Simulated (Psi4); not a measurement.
# C2H3ClSi (SMILES ClC1=C[SiH2]1): CCSD(T)/3-21G (sweep point 2)

What is the vertical ionisation energy of C2H3ClSi at CCSD(T)/3-21G (sweep point 2)? 

The results are computed with Psi4 1.11.

## (1) Starting point

C2H3ClSi has 7 atoms, charge 0, and is taken as a singlet. SMILES: `ClC1=C[SiH2]1`. Geometry: relaxed at PBE0-D4/def2-TZVP.

Bond lengths: Cl1–C2 1.700 Å, C2–C3 1.327 Å, C2–Si4 1.804 Å, C3–Si4 1.819 Å, C3–H5 1.082 Å, Si4–H6 1.482 Å, Si4–H7 1.482 Å. Some angles: Cl1–C2–C3 135.8°, Cl1–C2–Si4 155.1°, C3–C2–Si4 69.2°, C2–C3–Si4 67.9°, C2–Si4–C3 43.0°, C2–C3–H5 137.0°, Si4–C3–H5 155.1°, C2–Si4–H6 121.6°, C2–Si4–H7 121.6°, C3–Si4–H6 121.6°.

## (2) The energy at CCSD(T)/3-21G (sweep point 2)

Contents of input.in:

```
memory 1.6 GB

molecule molecule1 {
  0 1
  Cl    -1.169200    -2.293300     0.411500
  C     -0.358000    -0.819900     0.163200
  C      0.836800    -0.330000     0.466700
  Si    -0.185900     0.871600    -0.438900
  H      1.727500    -0.673800     0.975600
  H     -0.837800     2.011300     0.248800
  H      0.047800     1.166200    -1.872600
  symmetry c1
}

set globals {
  basis 3-21G
  reference rhf
  puream true
  scf_type pk
  num_frozen_docc 12
}

e_tot, wfn = energy('ccsd(t)', return_wfn=True)
```

Command:

```sh
psi4 -i input.in -o input.out -n 1
```

input.out:

```text
[...]
  Running in c1 symmetry.
[...]
  Nuclear repulsion =  179.922318629891919
[...]
  Multiplicity = 1
[...]
  Nalpha       = 23
  Nbeta        = 23
[...]
    Number of basis functions: 50
[...]
   @RHF iter   1:  -821.60237892812279   -2.45591e-01   4.38256e-03 DIIS/ADIIS
[...]
   @RHF iter  12:  -821.63662067270229    3.41061e-13   4.56536e-09 DIIS
[...]
    Orbital Energies [Eh]
    ---------------------
    Doubly Occupied:
       1A   -104.111315     2A    -68.337350     3A    -11.253737
       4A    -11.206313     5A    -10.508153     6A     -7.972272
       7A     -7.967383     8A     -7.967255     9A     -6.144630
      10A     -4.242646    11A     -4.240079    12A     -4.239033
      13A     -1.175992    14A     -1.072559    15A     -0.751423
      16A     -0.704832    17A     -0.632762    18A     -0.547496
      19A     -0.545188    20A     -0.492262    21A     -0.441600
      22A     -0.397486    23A     -0.376086
[...]
  @RHF Final Energy:  -821.63662067270229
   => Energetics <=
    Nuclear Repulsion Energy =            179.9223186298919188
    One-Electron Energy =               -1492.4621749165189613
    Two-Electron Energy =                 490.9032356139247781
    Total Energy =                       -821.6366206727022927
[...]
 Multipole Moments:
 ------------------------------------------------------------------------------------
     Multipole            Electronic (a.u.)      Nuclear  (a.u.)        Total (a.u.)
 ------------------------------------------------------------------------------------
 L = 1.  Multiply by 2.5417464519 to convert [e a0] to [Debye]
 Dipole X            :         -2.3700022            2.7853499            0.4153477
 Dipole Y            :         -5.1818794            5.8962282            0.7143488
 Dipole Z            :          1.0750533           -1.1862244           -0.1111711
 Magnitude           :                                                    0.8337667
[...]
      * MP2 total energy                      = -821.914524823229272
[...]
      * CCSD total energy                     = -821.945820070565333
[...]
      * CCSD(T) total energy                  = -821.956429407906626
[...]
```

Wall time 15 s (1 thread of Intel Xeon at 2.50GHz (Skylake/Cascade Lake), shared host); peak memory 0.21 GiB.

## (3) The doublet cation

Contents of job.in:

```
memory 1600 MB

molecule {
  1 2
  Cl    -1.169200    -2.293300     0.411500
  C     -0.358000    -0.819900     0.163200
  C      0.836800    -0.330000     0.466700
  Si    -0.185900     0.871600    -0.438900
  H      1.727500    -0.673800     0.975600
  H     -0.837800     2.011300     0.248800
  H      0.047800     1.166200    -1.872600
  units angstrom
  symmetry c1
}

set basis 3-21G
set reference uhf
set puream true
set scf_type pk
set num_frozen_docc 12
set maxiter 100

E = energy("ccsd(t)")
```

Command:

```sh
psi4 -i job.in -o job.out -n 1
```

job.out:

```text
[...]
  Running in c1 symmetry.
[...]
  Nuclear repulsion =  179.922318629891919
[...]
  Multiplicity = 2
[...]
  Nalpha       = 23
  Nbeta        = 22
[...]
    Number of basis functions: 50
[...]
   @UHF iter   1:  -821.20601257098599    1.50775e-01   5.66817e-03 DIIS/ADIIS
[...]
   @UHF iter  31:  -821.27530698244698   -4.88853e-12   7.48678e-09 DIIS
[...]
   @S^2 Observed:                8.386155274E-01
[...]
    Orbital Energies [Eh]
    ---------------------
    Alpha Occupied:
       1A   -104.368321     2A    -68.600758     3A    -11.532173
       4A    -11.462542     5A    -10.762555     6A     -8.230460
       7A     -8.221200     8A     -8.220162     9A     -6.408973
      10A     -4.507342    11A     -4.503988    12A     -4.501900
      13A     -1.446660    14A     -1.339716    15A     -1.010911
      16A     -0.951543    17A     -0.883576    18A     -0.801713
      19A     -0.800329    20A     -0.717741    21A     -0.685701
      22A     -0.680634    23A     -0.615206
    Alpha Virtual:
      24A     -0.120131    25A     -0.089416    26A     -0.015550
[...]
  @UHF Final Energy:  -821.27530698244698
   => Energetics <=
    Nuclear Repulsion Energy =            179.9223186298919188
    One-Electron Energy =               -1480.9373806263854476
    Two-Electron Energy =                 479.7397550140466365
    Total Energy =                       -821.2753069824469776
  UHF NO Occupations:
  HONO-2 :   21  A 1.9953859
  HONO-1 :   22  A 1.9636309
[...]
 Multipole Moments:
 ------------------------------------------------------------------------------------
     Multipole            Electronic (a.u.)      Nuclear  (a.u.)        Total (a.u.)
 ------------------------------------------------------------------------------------
 L = 1.  Multiply by 2.5417464519 to convert [e a0] to [Debye]
 Dipole X            :         -2.0455964            2.7853499            0.7397535
 Dipole Y            :         -4.5057156            5.8962282            1.3905126
 Dipole Z            :          0.9411502           -1.1862244           -0.2450742
 Magnitude           :                                                    1.5939956
[...]
      * MP2 total energy                      = -821.547259812942798
[...]
      * CCSD total energy                     = -821.583381738737216
[...]
      * CCSD(T) total energy                     = -821.595060715206500
[...]
```

Wall time 34 s (1 thread of Intel Xeon at 2.50GHz (Skylake/Cascade Lake), shared host); peak memory 0.21 GiB.

## (4) Results

At CCSD(T)/3-21G (sweep point 2), 12 core orbitals frozen:

| quantity | value |
| --- | --- |
| singlet C2H3ClSi: total energy | -821.95643 Eh |
| singlet C2H3ClSi: HOMO energy (Hartree–Fock orbitals) | -10.23 eV |
| singlet C2H3ClSi: LUMO energy (Hartree–Fock orbitals) | 3.11 eV |
| singlet C2H3ClSi: HOMO–LUMO gap (Hartree–Fock orbitals) | 13.35 eV |
| singlet C2H3ClSi: correlation energy (12 core orbitals frozen) | -319.8 mEh |
| singlet C2H3ClSi: (T) correction | -10.61 mEh |
| singlet C2H3ClSi: T1 diagnostic | 0.012 |
| doublet cation: total energy | -821.59506 Eh |
| doublet cation: HOMO energy (Hartree–Fock orbitals) (highest over α and β) | -16.66 eV |
| doublet cation: LUMO energy (Hartree–Fock orbitals) (lowest over α and β) | -8.86 eV |
| doublet cation: correlation energy (12 core orbitals frozen) | -319.8 mEh |
| doublet cation: (T) correction | -11.68 mEh |
| doublet cation: ⟨S²⟩ of the reference determinant | 0.839 |
| doublet cation: T1 diagnostic | 0.050 |
| vertical ionisation energy (to the doublet cation) | 9.833 eV |

What this shows: The vertical ionisation energy comes to 9.83 eV (949 kJ/mol). The triples (singlet C2H3ClSi) make up 3.3 % of the correlation energy. The T1 diagnostic (doublet cation) of 0.050 is above the customary mark for such species, so a single reference may not serve. The triples (doublet cation) make up 3.7 % of the correlation energy.
